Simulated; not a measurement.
# CH4GeOSe: the cost of one run

All numbers are computed with an electronic-structure code through its Python package. Level of theory: B3LYP/def2-SVP.

**1. The structure**

Bond lengths: C1–O2 1.378 Å, O2–Ge3 1.772 Å, C1–Se4 1.913 Å, Ge3–Se4 2.201 Å, C1–H5 1.117 Å, C1–H6 1.167 Å, Ge3–H7 1.608 Å, Ge3–H8 1.539 Å. Angles: C1–O2–Ge3 97.3°, O2–C1–Se4 108.2°, O2–C1–H5 111.0°, O2–C1–H6 109.0°, Se4–C1–H5 112.0°, Se4–C1–H6 112.5°, H5–C1–H6 104.1°, O2–Ge3–Se4 84.3°, O2–Ge3–H7 110.7°, O2–Ge3–H8 112.5°, Se4–Ge3–H7 112.3°, Se4–Ge3–H8 116.9°, H7–Ge3–H8 116.0°, C1–Se4–Ge3 70.2°.

The script holds or builds the structure itself.

**2. Script**

The input, ip_ch4geose.py:

```python
"""Vertical ionisation energy of CH4GeOSe."""

import dft as az
from ase import Atoms


def energy(molecule, charge=0, unpaired=0):
    calc = molecule.calculation().basis(gaussian="def2-SVP").functional("b3lyp").accuracy("medium")
    if charge:
        calc = calc.charge(charge)
    if unpaired:
        calc = calc.spin("collinear", total=unpaired)
    report = calc.run(threads=1).report
    if report["published_state_doubts"]:
        print("  doubts:", report["published_state_doubts"])
    return report["free_energy_ev"]

atoms = Atoms(["C", "O", "Ge", "Se", "H", "H", "H", "H"], positions=[
    (-0.7912, 0.8121, 0.1376),
    (0.4184, 0.8235, -0.5214),
    (0.8695, -0.8578, -0.1906),
    (-1.0424, -0.9249, 0.8978),
    (-0.8325, 1.617, 0.9104),
    (-1.6372, 1.0972, -0.6144),
    (2.1362, -0.9216, 0.7973),
    (0.9714, -1.7025, -1.4725),
])
molecule = az.Crystal.molecule_from_ase(atoms)

# delta-SCF style differences, no relaxation
parent = energy(molecule, 0, 0)
cation = energy(molecule, 1, 1)
print(f"E(N)   = {parent:.5f} eV")
print(f"E(N-1) = {cation:.5f} eV  (1 unpaired)")
print(f"vertical ionisation energy {cation - parent:.3f} eV")
```

**3. Launch**

Run with:

```sh
python ip_ch4geose.py
```

**Question.** How long does this script take on 1 thread of Arm Neoverse V1, shared host, and how much memory does it need?

About 17 s, with a peak of 0.47 GiB.
